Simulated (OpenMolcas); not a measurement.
**A workflow on [CuH3BrO3]2− ([Cu(OH)3Br]2-)**

Aim: a series of 10 runs (ROHF/ANO-RCC-MB, CASSCF(9,5)/ANO-RCC-VDZP, CASPT2[IPEA 0](9,5)/ANO-RCC-VDZP, PC-NEVPT2(9,5)/ANO-RCC-VDZP, MC-PDFT[tLSDA](9,5)/ANO-RCC-VDZP, SC-NEVPT2(9,5)/ANO-RCC-VDZP, CASPT2(9,5)/ANO-RCC-VDZP) of [CuH3BrO3]2− ([Cu(OH)3Br]2-). 

The results are computed with OpenMolcas 26.06.

## 1. Starting point

The species is [CuH3BrO3]2− (8 atoms), meant as a doublet with charge -2. As SMILES, `[OH][Cu-2]([OH])([OH])[Br]`. Geometry: a GFN2-xTB relaxation, a rough one for these elements and not checked as a minimum. This is one conformer, not always the lowest.

Bond lengths: Cu1–O2 1.900 Å, Cu1–O4 1.906 Å, Cu1–O6 1.904 Å, Cu1–Br8 2.409 Å, O2–H3 0.964 Å, O4–H5 0.962 Å, O6–H7 0.965 Å. Angles: O2–Cu1–O4 95.9°, O2–Cu1–O6 115.5°, O2–Cu1–Br8 111.4°, O4–Cu1–O6 105.6°, O4–Cu1–Br8 115.2°, O6–Cu1–Br8 112.2°, Cu1–O2–H3 105.9°, Cu1–O4–H5 106.4°, Cu1–O6–H7 104.3°.

## 2. A single-point energy at ROHF/ANO-RCC-MB (DKH2) (run 1)

Input file struct.xyz:

```xyz
8

Cu    -0.147210    -0.144330    -0.000280
O      1.550520     0.343330     0.700040
H      2.154230    -0.365430     0.448190
O     -0.187060     1.185170    -1.364830
H      0.584470     1.742420    -1.222930
O     -1.635790     0.233590     1.124430
H     -2.164160    -0.573070     1.100590
Br    -0.155000    -2.421680    -0.785200
```

Input file step1.input:

```
&GATEWAY
  Coord
  struct.xyz
  Basis
  ANO-RCC-MB
  Group
  NoSym

&SEWARD

&SCF
  UHF
  Charge
  -2
  Spin
  2
  PrOrbitals
  1 1

&RASSCF
  FileOrb
  $Project.UnaOrb
  Spin
  2
  Nactel
  1 0 0
  Inactive
  46
  Ras2
  1
  OutOrbitals
  Canonical
  OrbListing
  Few
```

The run is started by

```bash
$ export MOLCAS_MEM=1860
$ pymolcas step1.input > step1.log
```

Output (excerpt; [...] marks lines left out):

```text
--- Start Module: gateway ---
[...]
--- Stop Module: gateway /rc=_RC_ALL_IS_WELL_ ---
[...]
      Basis functions           54
[...]
--- Start Module: scf ---
[...]
       Convergence after  34 Iterations
[...]
::    Total SCF energy                              -4483.6981395131
[...]
      Total spin, S                                     0.5007296326
[...]
--- Stop Module: scf /rc=_RC_ALL_IS_WELL_ ---
[...]
--- Start Module: rasscf ---
[...]
      Number of active orbitals                  1
[...]
      Spin quantum number                      0.5
[...]
      Active orbitals                            1
[...]
      Number of CSFs                             1
[...]
      Number of root(s) required                 1
[...]
      Convergence after 12 iterations
[...]
      printout of CI-coefficients larger than  0.05 for root  1
      energy=   -4483.697823
      conf/sym  1     Coeff  Weight
             1  u   1.00000 1.00000
      Natural orbitals and occupation numbers for root  1
      sym 1:   1.000000
      ************************************************************************************************************************
      *                                                    Final results                                                     *
[...]
::    RASSCF root number  1 Total energy:  -4483.69782325
[...]
      Total electronic charge=   93.000000
      Total            charge=   -2.000000
[...]
      Dipole Moment (debye):
      Origin of the operator (angstrom)=   -0.1310   -0.8877   -0.2816
                   X=  5.4875E-01               Y= -6.5360E+00               Z= -1.3035E+00           Total=  6.6873E+00
      Center of Charge (angstrom)
[...]
--- Stop Module: rasscf /rc=_RC_ALL_IS_WELL_ ---
[...]
```

Wall time 16 s (1 thread of Arm Neoverse V1, shared host); peak memory 0.4 GiB.

## 3. The vertical excitations at CASSCF(9,5)/ANO-RCC-VDZP (DKH2, RICD fitting, 5 states averaged) (run 2)

struct.xyz is that of step 2.

Input file step2.input:

```
&GATEWAY
Coord
struct.xyz
Basis
ANO-RCC-MB
Group
NoSym
&SEWARD
&RASSCF
FileOrb
$CurrDir/step1.RasOrb
Alter
4
1 31 43
1 32 44
1 33 45
1 34 46
Spin
2
Nactel
9 0 0
Inactive
42
Ras2
5
CIRoot
5 5 1
OrbListing
Nothing
>>> COPY $Project.RunFile RUNFIL1
>>> COPY $Project.RasOrb INPORB
&GATEWAY
Coord
struct.xyz
Basis
ANO-RCC-VDZP
Group
NoSym
RICD
&SEWARD
>>> COPY $Project.RunFile RUNFIL2
&EXPBAS
&RASSCF
FileOrb
$Project.ExpOrb
Spin
2
Nactel
9 0 0
Inactive
42
Ras2
5
CIRoot
5 5 1
OrbListing
Few
OrbAppear
Compact
```

The run is started by

```bash
$ export MOLCAS_MEM=1860
$ pymolcas step2.input > step2.log
```

Output:

```text
--- Start Module: gateway ---

                                              &GATEWAY

                       available to each process: 1.9 GB of memory, 1 thread

++    Symmetry information:
      ---------------------

                    Character Table for C1

                             E
                    a        1  x, y, xy, Rz, z, xz, Ry, yz, Rx, I
--

++    Basis set information:
      ----------------------

      Basis set label: CU.ANO-RCC...4S3P1D.

      Electronic valence basis set:
      ------------------
      Associated Effective Charge  29.000000 au
      Associated Actual Charge     29.000000 au
      Nuclear Model: Point charge

      Shell  nPrim  nBasis  Cartesian Spherical Contaminant
         s      21       4        X
         p      15       3        X
         d      10       1                 X

      Basis set label: O.ANO-RCC...2S1P.

      Electronic valence basis set:
      ------------------
      Associated Effective Charge   8.000000 au
      Associated Actual Charge      8.000000 au
      Nuclear Model: Point charge

      Shell  nPrim  nBasis  Cartesian Spherical Contaminant
         s      14       2        X
         p       9       1        X

      Basis set label: H.ANO-RCC...1S.

      Electronic valence basis set:
      ------------------
      Associated Effective Charge   1.000000 au
      Associated Actual Charge      1.000000 au
      Nuclear Model: Point charge

      Shell  nPrim  nBasis  Cartesian Spherical Contaminant
         s       8       1        X

      Basis set label: O.ANO-RCC...2S1P.

      Electronic valence basis set:
      ------------------
      Associated Effective Charge   8.000000 au
      Associated Actual Charge      8.000000 au
      Nuclear Model: Point charge

      Shell  nPrim  nBasis  Cartesian Spherical Contaminant
         s      14       2        X
         p       9       1        X

      Basis set label: H.ANO-RCC...1S.

      Electronic valence basis set:
      ------------------
      Associated Effective Charge   1.000000 au
      Associated Actual Charge      1.000000 au
      Nuclear Model: Point charge

      Shell  nPrim  nBasis  Cartesian Spherical Contaminant
         s       8       1        X

      Basis set label: O.ANO-RCC...2S1P.

      Electronic valence basis set:
      ------------------
      Associated Effective Charge   8.000000 au
      Associated Actual Charge      8.000000 au
      Nuclear Model: Point charge

      Shell  nPrim  nBasis  Cartesian Spherical Contaminant
         s      14       2        X
         p       9       1        X

      Basis set label: H.ANO-RCC...1S.

      Electronic valence basis set:
      ------------------
      Associated Effective Charge   1.000000 au
      Associated Actual Charge      1.000000 au
      Nuclear Model: Point charge

      Shell  nPrim  nBasis  Cartesian Spherical Contaminant
         s       8       1        X

      Basis set label: BR.ANO-RCC...4S3P1D.

      Electronic valence basis set:
      ------------------
      Associated Effective Charge  35.000000 au
      Associated Actual Charge     35.000000 au
      Nuclear Model: Point charge

      Shell  nPrim  nBasis  Cartesian Spherical Contaminant
         s      20       4        X
         p      17       3        X
         d      11       1                 X
--

++    Molecular structure info:
      -------------------------

                    ************************************************
                    **** Cartesian Coordinates / bohr, angstrom ****
                    ************************************************

     Center  Label                x              y              z                     x              y              z
        1      CU1             -0.278187      -0.272744      -0.000529             -0.147210      -0.144330      -0.000280
        2      O2               2.930058       0.648800       1.322884              1.550520       0.343330       0.700040
        3      H3               4.070905      -0.690563       0.846956              2.154230      -0.365430       0.448190
[... 4 lines of this table left out ...]
        8      BR8             -0.292908      -4.576312      -1.483813             -0.155000      -2.421680      -0.785200

                    ***************************************
                    *    InterNuclear Distances / bohr    *
                    ***************************************

               1 CU1           2 O2            3 H3            4 O4            5 H5            6 O6
    1 CU1      0.000000
    2 O2       3.590752        0.000000
    3 H3       4.450550        1.822616        0.000000
    4 O4       3.600985        5.342135        6.316617        0.000000
    5 H5       4.467935        4.850570        5.885464        1.818386        0.000000
    6 O6       3.597270        6.077966        7.362752        5.732053        6.738728        0.000000
    7 H7       4.417200        7.269695        8.262498        6.834078        8.087323        1.822820
    8 BR8      4.552037        6.750322        6.290818        6.903676        8.034815        6.784586

               7 H7            8 BR8
    7 H7       0.000000
    8 BR8      6.270442        0.000000

                    *******************************************
                    *    InterNuclear Distances / angstrom    *
                    *******************************************

[... 116 lines left out ...]
      weights                                0.200 0.200 0.200 0.200 0.200
[... 44 lines left out ...]
      Convergence after 14 iterations
[... 10 lines left out ...]
      printout of CI-coefficients larger than  0.05 for root  1
[... 1 line left out ...]
      conf/sym  11111     Coeff  Weight
[... 4 lines left out ...]
      energy=   -4483.687438
[... 7 lines left out ...]
      printout of CI-coefficients larger than  0.05 for root  3
[... 1 line left out ...]
      conf/sym  11111     Coeff  Weight
[... 7 lines left out ...]
      energy=   -4483.664043
[... 7 lines left out ...]
      printout of CI-coefficients larger than  0.05 for root  5
[... 1 line left out ...]
      conf/sym  11111     Coeff  Weight
[... 9 lines left out ...]
      Natural orbitals and occupation numbers for root  2
[... 5 lines left out ...]
      Natural orbitals and occupation numbers for root  4
[... 6 lines left out ...]
      *                                                    Final results                                                     *
[... 6 lines left out ...]
      RASSCF energy for state  5                  -4483.66391599
[... 12 lines left out ...]
::    RASSCF root number  1 Total energy:  -4483.69736044
[... 1 line left out ...]
::    RASSCF root number  3 Total energy:  -4483.67170517
[... 1 line left out ...]
::    RASSCF root number  5 Total energy:  -4483.66391599
[... 29 lines left out ...]
      Dipole Moment (debye):
[... 119 lines left out ...]
      Dipole Moment (debye):
[... 120 lines left out ...]
      Dipole Moment (debye):
[... 118 lines left out ...]
      Dipole Moment (debye):
[... 120 lines left out ...]
      Dipole Moment (debye):
[... 91 lines left out ...]
      Natural orbitals for root   2 are written to the RASORB.2 file
[... 1 line left out ...]
      Natural orbitals for root   4 are written to the RASORB.4 file
[... 1 line left out ...]
      Spin density orbitals for root   1 are written to the SPDORB.1 file
[... 1 line left out ...]
      Spin density orbitals for root   3 are written to the SPDORB.3 file
[... 1 line left out ...]
      Spin density orbitals for root   5 are written to the SPDORB.5 file
[... 307 lines left out ...]
      weights                                0.200 0.200 0.200 0.200 0.200
[... 38 lines left out ...]
      Convergence after 18 iterations
[... 10 lines left out ...]
      printout of CI-coefficients larger than  0.05 for root  1
[... 1 line left out ...]
      conf/sym  11111     Coeff  Weight
[... 7 lines left out ...]
      energy=   -4484.039716
[... 7 lines left out ...]
      printout of CI-coefficients larger than  0.05 for root  3
[... 1 line left out ...]
      conf/sym  11111     Coeff  Weight
[... 7 lines left out ...]
      energy=   -4484.022883
[... 6 lines left out ...]
      printout of CI-coefficients larger than  0.05 for root  5
[... 1 line left out ...]
      conf/sym  11111     Coeff  Weight
[... 9 lines left out ...]
      Natural orbitals and occupation numbers for root  2
[... 5 lines left out ...]
      Natural orbitals and occupation numbers for root  4
[... 6 lines left out ...]
      *                                                    Final results                                                     *
[... 6 lines left out ...]
      RASSCF energy for state  5                  -4484.02128703
[... 12 lines left out ...]
::    RASSCF root number  1 Total energy:  -4484.04727534
[... 1 line left out ...]
::    RASSCF root number  3 Total energy:  -4484.02719534
[... 1 line left out ...]
::    RASSCF root number  5 Total energy:  -4484.02128703
[... 108 lines left out ...]
      Dipole Moment (debye):
[... 127 lines left out ...]
      Dipole Moment (debye):
[... 128 lines left out ...]
      Dipole Moment (debye):
[... 126 lines left out ...]
      Dipole Moment (debye):
[... 86 lines left out ...]
      NBO located      1.000 non-bonded electrons on atom BR8
      NBO located      1.000 non-bonded electrons on atom BR8
      NBO located      1.000 non-bonded electrons on atom BR8
      NBO located      1.000 non-bonded electrons on atom BR8
      NBO located      1.000 non-bonded electrons on atom BR8
      The remaining   14.962 electrons are to be considered as diffuse
--

--

      Von Neumann Entropy (Root   5) =  0.50000

      Mulliken population analysis for root number:  5
      -----------------------------------------------

++    Molecular charges:
      ------------------

      Mulliken charges per centre and basis function type
      ---------------------------------------------------

                CU1     O2      H3      O4      H5      O6      H7      BR8
      1s       2.0000  2.0002  0.7738  2.0002  0.7607  2.0002  0.7732  2.0000
      2s       2.0000  1.7727  0.0279  1.7632  0.0299  1.7761  0.0247  2.0000
      2px      2.0000  1.5832  0.0338  1.5822  0.0463  1.6565  0.0363  2.0000
[... 33 lines of this table left out ...]
      N-E      1.2088 -0.8747  0.0746 -0.8832  0.0891 -0.8623  0.0771 -0.8295

      Total electronic charge=   93.000000

      Total            charge=   -2.000000
--

      Expectation values of various properties for root number:  5
      -----------------------------------------------------------

++    Molecular properties:
      ---------------------

      Charge (e):
                      =   -2.0000
      Dipole Moment (debye):
      Origin of the operator (angstrom)=   -0.1310   -0.8877   -0.2816
                   X=  7.6216E-01               Y= -7.3737E+00               Z= -1.4529E+00           Total=  7.5540E+00
      Center of Charge (angstrom)
                     X=   -0.11210034               Y=    0.54565035               Z=    0.08084944
      Quadrupole Moment (debye*angstrom):
      Origin of the operator (angstrom)=   -0.1310   -0.8877   -0.2816
                  XX= -6.9529E+01              XY=  2.2967E+00              XZ= -6.6216E-01              YY= -8.8482E+01
                  YZ= -5.8266E+00              ZZ= -7.5457E+01
      In traceless form (debye*angstrom)
                  XX=  1.2440E+01              XY=  3.4451E+00              XZ= -9.9324E-01              YY= -1.5989E+01
                  YZ= -8.7400E+00              ZZ=  3.5489E+00
--

      Mulliken spin population analysis for root number:  5
      ---------------------------------------------------

++    Molecular charges:
      ------------------

      Mulliken spin population per centre and basis function type
      ---------------------------------------------------

                CU1     O2      H3      O4      H5      O6      H7      BR8
      1s       0.0000  0.0000  0.0006 -0.0000  0.0000  0.0000  0.0001  0.0000
      2s       0.0000  0.0003  0.0000  0.0001 -0.0000  0.0000 -0.0000  0.0000
      2px      0.0000  0.0003 -0.0000  0.0004  0.0000  0.0003  0.0000 -0.0000
[... 31 lines of this table left out ...]
      Total    0.9874  0.0016  0.0006  0.0047  0.0001  0.0028  0.0001  0.0028

      Total electronic spin=    1.000000
--

      LoProp population analysis for root number:  5
      -----------------------------------------------

++    LoProp analysis:
      ----------------

++    Static properties:
      ------------------

      LoProp Charges per center

                   CU1      O2       H3       O4       H5       O6       H7       BR8
      Nuclear     29.0000   8.0000   1.0000   8.0000   1.0000   8.0000   1.0000  35.0000
      Electronic -27.4690  -9.1416  -0.7448  -9.1581  -0.7345  -9.1337  -0.7475 -35.8708

      Total        1.5310  -1.1416   0.2552  -1.1581   0.2655  -1.1337   0.2525  -0.8708
--

      Natural Bond Order analysis for root number:  5

++    Natural Bond Order analysis
      ---------------------------
      Based on LoProp computed density
      -------------------------------------------------------------------------------------
      Atom A       Atom B       Bond Order
      -------------------------------------------------------------------------------------
      NBO located      0.982 non-bonded electrons on atom CU1
      NBO located      0.989 non-bonded electrons on atom CU1
      NBO located      0.994 non-bonded electrons on atom CU1
      NBO located      1.003 non-bonded electrons on atom CU1
      NBO located      0.997 non-bonded electrons on atom CU1
      NBO located      0.997 non-bonded electrons on atom CU1
      NBO located      1.000 non-bonded electrons on atom CU1
      NBO located      1.000 non-bonded electrons on atom CU1
      NBO located      1.000 non-bonded electrons on atom CU1
      NBO located      1.000 non-bonded electrons on atom CU1
      NBO located      1.000 non-bonded electrons on atom CU1
      NBO located      0.999 non-bonded electrons on atom O2
      NBO located      0.999 non-bonded electrons on atom O4
      NBO located      0.969 non-bonded electrons on atom O4
      NBO located      0.999 non-bonded electrons on atom O6
      NBO located      0.968 non-bonded electrons on atom O6
      NBO located      0.910 non-bonded electrons on atom BR8
      NBO located      1.011 non-bonded electrons on atom BR8
      NBO located      1.004 non-bonded electrons on atom BR8
      NBO located      1.003 non-bonded electrons on atom BR8
      NBO located      1.000 non-bonded electrons on atom BR8
      NBO located      1.000 non-bonded electrons on atom BR8
      NBO located      1.000 non-bonded electrons on atom BR8
      NBO located      1.000 non-bonded electrons on atom BR8
      NBO located      1.000 non-bonded electrons on atom BR8
      NBO located      1.000 non-bonded electrons on atom BR8
      NBO located      1.000 non-bonded electrons on atom BR8
      NBO located      1.000 non-bonded electrons on atom BR8
      NBO located      1.000 non-bonded electrons on atom BR8
      NBO located      1.000 non-bonded electrons on atom BR8
      NBO located      1.000 non-bonded electrons on atom BR8
      NBO located      1.000 non-bonded electrons on atom BR8
      NBO located      1.000 non-bonded electrons on atom BR8
      The remaining   14.973 electrons are to be considered as diffuse
--

--

      Average orbitals are written to the RASORB file
      Natural orbitals for root   1 are written to the RASORB.1 file
      Natural orbitals for root   2 are written to the RASORB.2 file
      Natural orbitals for root   3 are written to the RASORB.3 file
      Natural orbitals for root   4 are written to the RASORB.4 file
      Natural orbitals for root   5 are written to the RASORB.5 file
      Spin density orbitals for root   1 are written to the SPDORB.1 file
      Spin density orbitals for root   2 are written to the SPDORB.2 file
      Spin density orbitals for root   3 are written to the SPDORB.3 file
      Spin density orbitals for root   4 are written to the SPDORB.4 file
      Spin density orbitals for root   5 are written to the SPDORB.5 file

--- Stop Module: rasscf /rc=_RC_ALL_IS_WELL_ ---
           step2.RasOrb step2.RasOrb.1 step2.RasOrb.2 step2.RasOrb.3 step2.RasOrb.4 step2.RasOrb.5 step2.rasscf.h5 step2.SpdOrb.1 step2.SpdOrb.2 step2.SpdOrb.3 step2.SpdOrb.4
           step2.SpdOrb.5 xmldump
--- Module rasscf spent 18 seconds ---

.##################.
.# Happy landing! #.
.##################.

    Timing: Wall=44.92 User=41.93 System=2.94
```

Run time: 45 s. Hardware: 1 thread of Arm Neoverse V1, shared host; peak memory 0.4 GiB.

The roots found:

```csv
excited state,energy (eV)
1,0.206
2,0.546
3,0.664
4,0.707
```

Runs 3 to 6 aren't shown in full; the table further down has their settings and results.

(Part 1 of 2 ends here.)
